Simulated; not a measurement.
# TiSn3O8: a closer look at a trial structure

This session takes a relaxed cell of TiSn3O8 and sets out to compute bands, density of states and charges, tighten the relaxation and compute its phonons.

Program: an electronic-structure code. Level of theory: DFT PBE, scalar-relativistic, plane waves, PAW. These are calculated values, not measurements.

### Step 1. The structure to begin with

It takes space group Cmmm (No. 65, orthorhombic). The conventional cell has a = 6.751 Å, b = 6.762 Å, c = 6.361 Å, α = 90.00°, β = 90.00°, γ = 90.00°. Ti (site symmetry mmm) is surrounded by 6 O at 1.99 to 2.00 Å. Sn (site symmetry mmm) has 6 O at 2.07 to 2.10 Å in its first shell of neighbours. Sn (site symmetry mm2) has 6 O at 2.08 to 2.10 Å in its first shell of neighbours. O (site symmetry 2mm) is surrounded by 1 Ti at 2.00 Å and 2 Sn at 2.08 Å. O (site symmetry 2mm) is surrounded by 3 Sn at 2.07 to 2.08 Å. O (site symmetry m) has 1 Ti at 1.99 Å and 2 Sn at 2.10 Å in its first shell of neighbours.

Coordinates:

```cif
data_structure
_symmetry_space_group_name_H-M 'Cmmm'
_symmetry_Int_Tables_number 65
_cell_length_a 6.7512
_cell_length_b 6.7622
_cell_length_c 6.3608
_cell_angle_alpha 90.000
_cell_angle_beta 90.000
_cell_angle_gamma 90.000
_cell_volume 290.39
loop_
_atom_site_label
_atom_site_type_symbol
_atom_site_symmetry_multiplicity
_atom_site_Wyckoff_symbol
_atom_site_fract_x
_atom_site_fract_y
_atom_site_fract_z
_atom_site_occupancy
Ti1 Ti 2 a 0.00000 0.00000 0.00000 1
Sn1 Sn 2 d 0.00000 0.00000 0.50000 1
Sn2 Sn 4 l 0.50000 0.00000 0.24533 1
O1 O 4 g 0.70303 0.00000 0.00000 1
O2 O 4 h 0.69377 0.00000 0.50000 1
O3 O 8 n 0.50000 0.68961 0.23836 1
```

It is the end of an earlier relaxation with the same method, from a generated guess; it is a trial structure. At a tolerance of 0.02 Å it has space group Cmmm (No. 65); it has 12.10 Å³/atom, an uncorrected energy of -1.94 eV/atom over the elements.

### Step 2. Static run: bands, density of states and charges

input.yaml

```yaml
crystal:
  lattice:
    - [3.3756221682, -3.3811154644, 0.0]
    - [3.3756221682, 3.3811154644, 0.0]
    - [0.0, 0.0, 6.3608320329]
  atoms:
    - { symbol: Ti, position: [0.0, 0.0, 0.0] }
    - { symbol: Sn, position: [0.0, 0.0, 0.5] }
    - { symbol: Sn, position: [0.5, 0.5, 0.2453262566] }
    - { symbol: Sn, position: [0.5, 0.5, 0.7546737434] }
    - { symbol: O, position: [0.7030294153, 0.7030294153, 0.0] }
    - { symbol: O, position: [0.6937742259, 0.6937742259, 0.5] }
    - { symbol: O, position: [0.8103870354, 0.1896129646, 0.238358158] }
    - { symbol: O, position: [0.8103870354, 0.1896129646, 0.761641842] }
    - { symbol: O, position: [0.2969705847, 0.2969705847, 0.0] }
    - { symbol: O, position: [0.3062257741, 0.3062257741, 0.5] }
    - { symbol: O, position: [0.1896129646, 0.8103870354, 0.238358158] }
    - { symbol: O, position: [0.1896129646, 0.8103870354, 0.761641842] }
basis:
  ecutwfc: 420
kpoints:
  mp_grid: { grid: [6, 6, 4] }
  band_path:
    path:
      - [[0.0, 0.0, 0.0], [-0.5, 0.5, 0.0], [-0.49918831, 0.50081169, 0.0]]
      - [[0.49918831, 0.49918831, 0.0], [0.0, 0.0, 0.0], [0.0, 0.0, 0.5], [0.49918831, 0.49918831, 0.5]]
      - [[-0.49918831, 0.50081169, 0.5], [-0.5, 0.5, 0.5], [-0.5, 0.5, 0.0]]
      - [[0.0, 0.0, 0.0], [0.0, 0.5, 0.0], [0.0, 0.5, 0.5], [0.0, 0.0, 0.5], [-0.5, 0.5, 0.5]]
    npoints: 10
hamiltonian:
  xc: pbe
scf:
  occupations: { method: gaussian, width: 0.02 }
  n_extra_bands: 30
output:
  forces: true
  stress: true
  eigenvalues: true
  populations: true
  dos: { projected: true, de: 0.02, nscf_kmesh: { grid: [9, 9, 6] } }
  bader: false
  write_density: true
  write_potential: true
  elf: true
  volumetric_format: npy
```

Started as:

```
> dft run input.yaml --threads 4 --pin off --max-ram 8192MiB --backend cpu --events-out ev --progress --plain --runs-dir out
```

The program printed:

```text
Warning: RAYON_NUM_THREADS=4 ignored (pool sized by the plan → 4); use --threads N
scf.n_extra_bands = 30 over 51 filled bands (N_el = 102.0): the run solves 81 bands
Engine: dft, aarch64-unknown-linux-gnu
Pseudopotentials: kind: paw
Pseudopotential: Ti, paw, valence charge 12, recommended cutoff 420 eV (normal), Ti.paw
Pseudopotential: Sn, paw, valence charge 14, recommended cutoff 420 eV (normal), Sn.paw
Pseudopotential: O, paw, valence charge 6, recommended cutoff 420 eV (normal), O.paw
Functional definition: PBE
  parameter kappa = 0.804
  parameter beta = 0.06672455060314922
  exchange = pbe_x(kappa = kappa, mu = beta*pi^2/3)
  correlation = pbe_c(beta = beta)
Crystal: 12 atoms, lattice volume = 145.197 Å³
Basis set: ecut = 420 eV, 2829 PW (Γ), exchange–correlation on 64×64×90 points (8 copies of the dense FFT grid, shifted against one another)
Bands: 81, of which v1, the nominal top of the filled ones, is band 51 counted from 1 (50 counted from 0)
Symmetry: 8 space group operations
Space group: Cmmm (ITA 65), of the structure as read, at distance tolerance 5.3e-5 Å
k-points: 39 of 144
Non-local potential: Ti, projectors of the file, l = 0: 3, l = 1: 2, l = 2: 3, l = 3: 1
Non-local potential: Sn, projectors of the file, l = 0: 2, l = 1: 2, l = 2: 2, l = 3: 2
Non-local potential: O, projectors of the file, l = 0: 2, l = 1: 2, l = 2: 1
PAW form: soft (Blöchl's): semilocal exchange-correlation on the pseudo side does not see the compensation charge
PAW one-centre angular grid: Ti, 590 points (default); XC on 64 Gauss nodes
PAW one-centre angular grid: Sn, 590 points (default); XC on 64 Gauss nodes
PAW one-centre angular grid: O, 110 points (default); XC on 64 Gauss nodes
Initial density: superposition of atomic densities (neutral atoms: chi_scale 0, normalization atom), corrected by the library's trained network
Initial wavefunctions: pseudopotential atomic-orbital guess
Functional: x = pbe(κ = 0.804, μ = 0.2195149727645171), c = pbe(β = 0.06672455060314922)
SCF iter   1: F=—  HF=-25115.339620 eV  |F-HF|=—  |Δ(HF+E_count)|=         —  Δρ=3.47e-3  dr2=1.69e-2  ethr=1.77e-3  ⟨swp⟩=5.6  Hψ=13927  notcnv=0  defer=334
preconditioner: auto → Resta (q_TF=auto, 2.572 Å⁻¹)  ε∞=3.0  [insulator: Δε(μ)=1.802 eV  Ē_g=21.013 eV  σ=0.020 eV  W_gap=1.00  n_scr=36 (ndim 8)  ℏωp=29.9 eV  f_vac=0.033  D(μ)=0.00/eV (n_scr^D=0)  ε∞_Penn≈3.0]
SCF iter   2: F=—  HF=-25115.338446 eV  |F-HF|=—  |Δ(HF+E_count)|=   1.17e-3  Δρ=2.11e-3  dr2=3.45e-3  ethr=1.66e-5  ⟨swp⟩=2.1  Hψ=4586  notcnv=0  defer=913
SCF iter   3: F=—  HF=-25115.338269 eV  |F-HF|=—  |Δ(HF+E_count)|=   1.76e-4  Δρ=9.29e-4  dr2=8.69e-4  ethr=3.38e-6  ⟨swp⟩=2.0  Hψ=3353  notcnv=0  defer=913
SCF iter   4: F=—  HF=-25115.338463 eV  |F-HF|=—  |Δ(HF+E_count)|=   1.94e-4  Δρ=5.76e-4  dr2=5.43e-4  ethr=8.52e-7  ⟨swp⟩=2.0  Hψ=3344  notcnv=0  defer=913
SCF iter   5: F=—  HF=-25115.338415 eV  |F-HF|=—  |Δ(HF+E_count)|=   4.78e-5  Δρ=1.38e-4  dr2=2.60e-5  ethr=5.33e-7  ⟨swp⟩=2.3  Hψ=3205  notcnv=0  defer=913
SCF iter   6: F=—  HF=-25115.338486 eV  |F-HF|=—  |Δ(HF+E_count)|=   7.11e-5  Δρ=4.52e-5  dr2=2.47e-6  ethr=2.55e-8  ⟨swp⟩=2.2  Hψ=4259  notcnv=0  defer=913
SCF iter   7: F=—  HF=-25115.338486 eV  |F-HF|=—  |Δ(HF+E_count)|=   8.98e-8  Δρ=1.93e-5  dr2=4.26e-7  ethr=2.42e-9  ⟨swp⟩=2.1  Hψ=3415  notcnv=0  defer=913
SCF iter   8: F=-25115.338486 eV  HF=-25115.338486 eV  |F-HF|=1.37e-8  |Δ(HF+E_count)|=   4.36e-8  Δρ=5.25e-6  dr2=2.70e-8  ethr=9.80e-11  ⟨swp⟩=16.5  Hψ=24358  notcnv=0
SCF 1 converged in 8 iterations: F = -25115.338486 eV  dr2 = 2.70e-8
NSCF: frozen V_eff on 114 k-points
NSCF: frozen V_eff on 100 k-points
SCF converged after 8 iterations
Free energy (F): -25115.338486 eV
Harris-Foulkes:  -25115.338486 eV  (|F-HF|=1.37e-8)
Internal energy: -25115.338486 eV  (E = F + TS)
E sigma→0 (E₀):  -25115.338486 eV
Fermi energy:    9.693422 eV
--- Per-component energies (eV) ---
  E_band       = -435.168906
  E_kinetic    = 2238.190882
  E_local      = -6000.367544  (includes V_loc(G=0)·N_el)
  E_nonlocal   = 298.692918
  E_hartree    = 2876.445011
  E_xc         = -1825.906332
  E_vxc        = -1154.017465  (∫ρ·V_xc dr)
  E_paw        = -14752.769725  (= ΣΔE_a)
  E_vpaw       = -1570.582220  (= ΣTr[D̂ρ^β])
  E_aug_tail   = 0.019898  (compensation charges beyond the density's cutoff)
  E_ewald      = -7949.643594
  E_smearing   = -0.000000  (= −TS)
  E_closure    = 0.000000  (closes the sum)
  Σ components = -25115.338486   (vs F -25115.338486, Δ=0.00e0)
--- Forces (eV/Å), atoms counted from 1 ---
  atom   1  Ti     0.00000000     0.00000000     0.00000000
  atom   2  Sn     0.00000000     0.00000000     0.00000000
  atom   3  Sn     0.00000000     0.00000000    -0.00202768
  atom   4  Sn     0.00000000     0.00000000     0.00202768
  atom   5  O      0.00604147     0.00000000     0.00000000
  atom   6  O      0.00188963     0.00000000     0.00000000
  atom   7  O      0.00000000     0.00351143     0.00125751
  atom   8  O      0.00000000     0.00351143    -0.00125751
  atom   9  O     -0.00604147     0.00000000     0.00000000
  atom  10  O     -0.00188963     0.00000000     0.00000000
  atom  11  O      0.00000000    -0.00351143     0.00125751
  atom  12  O      0.00000000    -0.00351143    -0.00125751
  max |Σ_I F_I| component: 1.08e-18 eV/Å
--- Stress (GPa, compression-positive) ---
       -0.022500       0.000000       0.000000
        0.000000       0.017126       0.000000
        0.000000       0.000000      -0.000610
  P = ⅓ Tr σ = -0.0020 GPa (-0.020 kbar)
--- Band table (eV; the first three rows and the last of 39) ---
  k-point 0: bands = ["-48.1423", "-24.4330", "-24.3782", "-24.2819", "-12.2366", "-12.1482", "-11.8240", "-11.6696", "-11.6292", "-11.4504", "-11.4250", "-11.4154", "-11.3821", "-11.3338", "-11.3292", "-11.2741", "-11.2621", "-11.2285", "-11.2152", "-9.8160", "-8.5128", "-8.2322", "-7.9700", "-7.8776", "-7.4393", "-6.9431", "-6.7418", "0.8263", "1.8974", "3.3859", "4.4226", "4.5158", "4.9338", "4.9457", "5.0857", "5.1427", "5.3324", "5.6663", "5.9135", "5.9314", "6.8926", "6.9053", "6.9220", "7.0131", "7.2719", "7.3112", "7.5507", "7.6004", "8.1288", "8.1562", "8.8150", "10.6743", "10.9938", "11.9014", "12.0276", "13.5993", "14.2942", "14.4837", "15.0253", "15.2844", "15.7676", "18.3923", "18.5596", "18.9483", "19.3419", "19.5553", "19.7691", "19.8607", "20.5097", "20.9281", "20.9975", "21.3768", "21.5246", "22.5280", "22.6444", "23.0612", "24.0672", "25.4663", "25.5404", "25.8013", "25.8217"]
  k-point 1: bands = ["-48.1423", "-24.4334", "-24.3783", "-24.2819", "-12.1921", "-12.0616", "-11.8178", "-11.7448", "-11.5611", "-11.5534", "-11.4449", "-11.4013", "-11.3818", "-11.3415", "-11.3151", "-11.2735", "-11.2630", "-11.2598", "-11.2432", "-9.7180", "-8.8846", "-8.0282", "-7.9753", "-7.7032", "-7.3433", "-6.9450", "-6.9177", "0.8369", "1.8695", "3.6591", "4.4000", "4.7572", "4.8185", "5.0595", "5.1272", "5.1339", "5.4209", "5.4404", "5.9736", "6.3171", "6.4525", "6.4587", "6.7145", "6.7665", "6.8417", "7.5628", "7.6436", "7.7578", "8.1476", "8.1864", "8.7031", "11.0984", "11.3951", "11.8886", "11.9996", "13.4934", "13.8609", "14.3530", "15.0368", "15.9211", "16.4321", "17.7198", "18.4022", "18.7960", "19.0419", "19.7077", "19.9183", "20.0700", "20.4705", "20.9327", "21.1061", "21.4828", "21.6700", "22.0831", "22.8674", "23.2985", "24.1606", "24.9155", "25.1914", "25.6424", "25.6845"]
  k-point 2: bands = ["-48.1423", "-24.4338", "-24.3783", "-24.2819", "-12.1365", "-11.8333", "-11.8259", "-11.8116", "-11.8071", "-11.5079", "-11.4391", "-11.3814", "-11.3540", "-11.3468", "-11.3435", "-11.2867", "-11.2727", "-11.2722", "-11.2641", "-9.5070", "-9.2655", "-8.0500", "-7.7262", "-7.5407", "-7.2704", "-7.1942", "-6.9469", "0.8534", "1.8406", "3.9696", "4.4364", "4.6347", "4.8912", "5.1744", "5.4726", "5.5372", "5.5563", "5.5687", "5.6780", "5.6834", "5.9831", "6.1486", "6.5254", "6.5428", "6.8964", "7.5538", "7.6903", "8.1615", "8.1824", "8.1888", "8.4690", "11.2380", "11.8756", "11.9742", "12.2595", "13.0837", "13.5699", "14.2432", "15.0560", "17.0651", "17.2154", "17.4455", "17.4961", "18.1326", "18.6736", "20.0250", "20.1564", "20.2805", "20.5378", "20.8885", "21.1231", "21.5605", "21.7492", "21.8659", "23.3507", "23.4418", "23.8718", "24.2597", "24.6015", "25.8160", "26.2249"]
  k-point 38: bands = ["-48.1423", "-24.4335", "-24.3793", "-24.2832", "-11.9919", "-11.8403", "-11.8351", "-11.8345", "-11.8231", "-11.8185", "-11.4264", "-11.3692", "-11.3594", "-11.3449", "-11.3383", "-11.2880", "-11.2735", "-11.2664", "-11.2642", "-8.8073", "-8.4117", "-8.1465", "-7.9076", "-7.8379", "-7.8189", "-7.3643", "-7.2791", "1.5573", "1.9596", "2.4410", "4.0157", "4.1389", "4.5833", "5.0359", "5.2924", "5.4338", "5.4784", "5.8295", "6.1253", "6.3111", "6.5416", "6.6982", "6.9911", "7.1213", "7.1665", "7.7297", "7.9891", "7.9966", "8.0111", "8.0568", "8.0787", "11.4289", "11.5388", "11.9473", "12.3978", "13.2845", "13.7680", "13.9003", "15.0969", "17.2681", "17.3735", "17.7907", "17.9989", "18.7358", "18.8301", "19.1590", "19.2373", "19.3684", "21.1521", "21.4329", "21.6273", "21.9901", "22.0598", "22.2747", "22.8733", "23.5376", "24.5261", "24.7927", "24.9312", "24.9599", "24.9779"]
--- Löwdin populations: 12 sites ---
  site symbol       q [e]
     0     Ti     10.5365
     1     Sn     12.2855
     2     Sn     12.2912
     3     Sn     12.2912
     4      O      6.7550
     5      O      6.7956
     6      O      6.7544
     7      O      6.7544
     8      O      6.7550
     9      O      6.7956
    10      O      6.7544
    11      O      6.7544
  spilling = 0.004674 (of n_electrons = 102.000000)
```

It took 38 s on 4 threads of Arm Neoverse V1, shared host; peak memory 1.1 GiB.

By site:

| atom | Löwdin electrons |
| --- | --- |
| Ti1 | 10.54 |
| Sn2 | 12.29 |
| Sn3 | 12.29 |
| Sn4 | 12.29 |
| O5 | 6.75 |
| O6 | 6.80 |
| O7 | 6.75 |
| O8 | 6.75 |
| O9 | 6.75 |
| O10 | 6.80 |
| O11 | 6.75 |
| O12 | 6.75 |

The Löwdin counts miss 0.48 of the 102 electrons, which the atomic orbitals do not span, so they are no charges.

From bands.tsv, the levels nearest the gap at the path's corners, in eV from the valence-band top:

| point | band 48 | band 49 | band 50 | band 51 | band 52 | band 53 | band 54 | band 55 |
| --- | --- | --- | --- | --- | --- | --- | --- | --- |
| Γ | -1.21 | -0.69 | -0.66 | 0.00 | 1.86 | 2.18 | 3.09 | 3.21 |
| Y | -0.95 | -0.83 | -0.78 | -0.77 | 1.76 | 2.91 | 3.12 | 3.20 |
| C0 | -0.95 | -0.83 | -0.78 | -0.77 | 1.76 | 2.91 | 3.12 | 3.20 |
| Σ0 | -0.95 | -0.83 | -0.78 | -0.77 | 1.76 | 2.91 | 3.12 | 3.20 |
| Γ | -1.21 | -0.69 | -0.66 | 0.00 | 1.86 | 2.18 | 3.09 | 3.21 |
| Z | -0.65 | -0.63 | -0.63 | -0.35 | 2.42 | 3.06 | 3.16 | 3.44 |
| A0 | -0.82 | -0.80 | -0.76 | -0.74 | 2.61 | 2.72 | 3.13 | 3.58 |
| E0 | -0.82 | -0.80 | -0.76 | -0.74 | 2.61 | 2.72 | 3.13 | 3.58 |
| T | -0.82 | -0.80 | -0.76 | -0.74 | 2.61 | 2.72 | 3.13 | 3.58 |
| Y | -0.95 | -0.83 | -0.78 | -0.77 | 1.76 | 2.91 | 3.12 | 3.20 |
| Γ | -1.21 | -0.69 | -0.66 | 0.00 | 1.86 | 2.18 | 3.09 | 3.21 |
| S | -1.01 | -0.77 | -0.62 | -0.58 | 2.27 | 2.88 | 2.91 | 4.21 |
| R | -1.09 | -0.80 | -0.69 | -0.68 | 2.61 | 2.69 | 2.98 | 4.24 |
| Z | -0.65 | -0.63 | -0.63 | -0.35 | 2.42 | 3.06 | 3.16 | 3.44 |
| T | -0.82 | -0.80 | -0.76 | -0.74 | 2.61 | 2.72 | 3.13 | 3.58 |

Highest filled and lowest empty level along the path:

```
distance (1/Å)  highest filled (eV)  lowest empty (eV)
          0.00                 0.00               1.86
          0.37                -0.32               2.04
          0.74                -0.74               1.83
          0.93                -0.77               1.76
          0.93                -0.77               1.76
          0.93                -0.77               1.76
          1.21                -0.66               1.96
          1.58                -0.19               2.20
          1.91                -0.01               1.89
          2.11                -0.11               2.28
          2.30                -0.32               2.42
          2.63                -0.34               2.50
          3.00                -0.46               2.58
          3.28                -0.74               2.61
          3.28                -0.74               2.61
          3.28                -0.74               2.61
          3.38                -0.75               2.53
          3.58                -0.76               2.04
          3.78                -0.77               1.76
          3.98                -0.10               2.08
          4.24                -0.45               2.24
          4.49                -0.59               2.28
          4.68                -0.64               2.45
          4.88                -0.68               2.60
          5.13                -0.48               2.58
          5.39                -0.35               2.47
          5.68                -0.35               2.44
          6.05                -0.44               2.61
          6.42                -0.72               2.62
```

States per cell in windows of 1 eV, from dos.tsv and pdos.tsv (zero at the valence-band top):

```
from  to  total  Ti 3d  Sn 5s  Sn 5p   O 2p
  -8  -7   2.18   0.04   0.75   0.05   1.23
  -7  -6   2.87   0.07   0.84   0.08   1.65
  -6  -5   1.69   0.07   0.19   0.19   1.14
  -5  -4   6.56   0.38   0.14   0.95   4.82
  -4  -3   7.64   0.47   0.04   0.78   6.06
  -3  -2   8.43   0.53   0.04   0.29   7.22
  -2  -1  12.06   0.34   0.04   0.14  11.22
  -1   0   6.56   0.04   0.00   0.04   6.39
   0   1   0.00   0.00   0.00   0.00   0.00
   1   2   0.09   0.06   0.02   0.00   0.00
   2   3   4.50   3.30   0.34   0.11   0.60
   3   4   2.95   1.54   0.42   0.08   0.67
   4   5   3.13   0.92   0.75   0.22   0.84
   5   6   3.64   1.25   0.79   0.17   1.09
   6   7   1.97   0.41   0.54   0.24   0.63
```

Below -8 eV lie 54 or so more states.

Axes a, b and c in the maps are those of this run's conventional cell (a, b, c = 6.751, 6.762, 6.361 Å).

Density in a lattice plane of the grid's cell (edges 6.75 and 6.36 Å, at 0.000 of the third edge), which holds Ti and Sn and O.

Ten even steps from ' ' (0.06 e/Å³) to '@' (17.03 e/Å³):
```
==--..      ..::::..          ..::::..      ..--
..                                              
                      ::--::                    
                    ::++%%++::                  
                    ..++##++..                  
                      ..::..                    
..                                              
++--..      ..::::..          ..::::..      ..--
@@**::      ::==--..          ..--==::      ::**
++--..      ..::::..          ..::::..      ..--
..                                              
                      ..::..                    
                    ..++##++..                  
                    ::++%%++::                  
                      ::--::                    
..                                              
==--..      ..::::..          ..::::..      ..--
++++::    ..--==--..          ..--==--..    ::++
```
Columns run along the first of these edges and rows up along the second, over one cell in 24 and 18 even steps from the bottom left corner. Atoms in the plane (fractional): Ti at (0.00, 0.00), Sn at (0.00, 0.50), Sn at (0.50, 0.25), Sn at (0.50, 0.75), O at (0.70, 0.00), O at (0.69, 0.50), O at (0.30, 0.00), O at (0.31, 0.50).

ELF in the same plane.

Ten even steps from ' ' (0.00) to '@' (0.83):
```
==****::==@@@@##%%@@**::..::**@@%%##@@@@==::****
++==::  ::**%%@@%%**--::::::--**%%@@%%**::  ::==
          ::==++--::::..  ..::::--++==::        
              ....::..      ..::....            
....          ....::..      ..::....          ..
........  ..--++==::::......::::==++--..  ......
..::::..::++%%@@@@**--::::::--**@@@@%%++::..::::
    ..::==%%@@##%%@@##::..::##@@%%##@@%%==::..  
    ..::==@@%%--==%%%%--  --%%%%==--%%@@==::..  
    ..::==%%@@##%%@@##::..::##@@%%##@@%%==::..  
..::::..::++%%@@@@**--::::::--**@@@@%%++::..::::
........  ..--++==::::......::::==++--..  ......
....          ....::..      ..::....          ..
              ....::..      ..::....            
          ::==++--::::..  ..::::--++==::        
++==::  ::**%%@@%%**--::::::--**%%@@%%**::  ::==
==****::==@@@@##%%@@**::..::**@@%%##@@@@==::****
  --##--++@@##::++%%##--..--##%%++::##@@++--##--
```
Columns run along the first of these edges and rows up along the second, over one cell in 24 and 18 even steps from the bottom left corner. Atoms in the plane (fractional): Ti at (0.00, 0.00), Sn at (0.00, 0.50), Sn at (0.50, 0.25), Sn at (0.50, 0.75), O at (0.70, 0.00), O at (0.69, 0.50), O at (0.30, 0.00), O at (0.31, 0.50).

Both are smooth fields of the valence electrons: close to the nuclei they are not physical.

Maxima of ELF outside the ion cores: 0.86 beside O, off the lines to its neighbours, 0.6 Å from O.

(Part 1 of 4 ends here.)
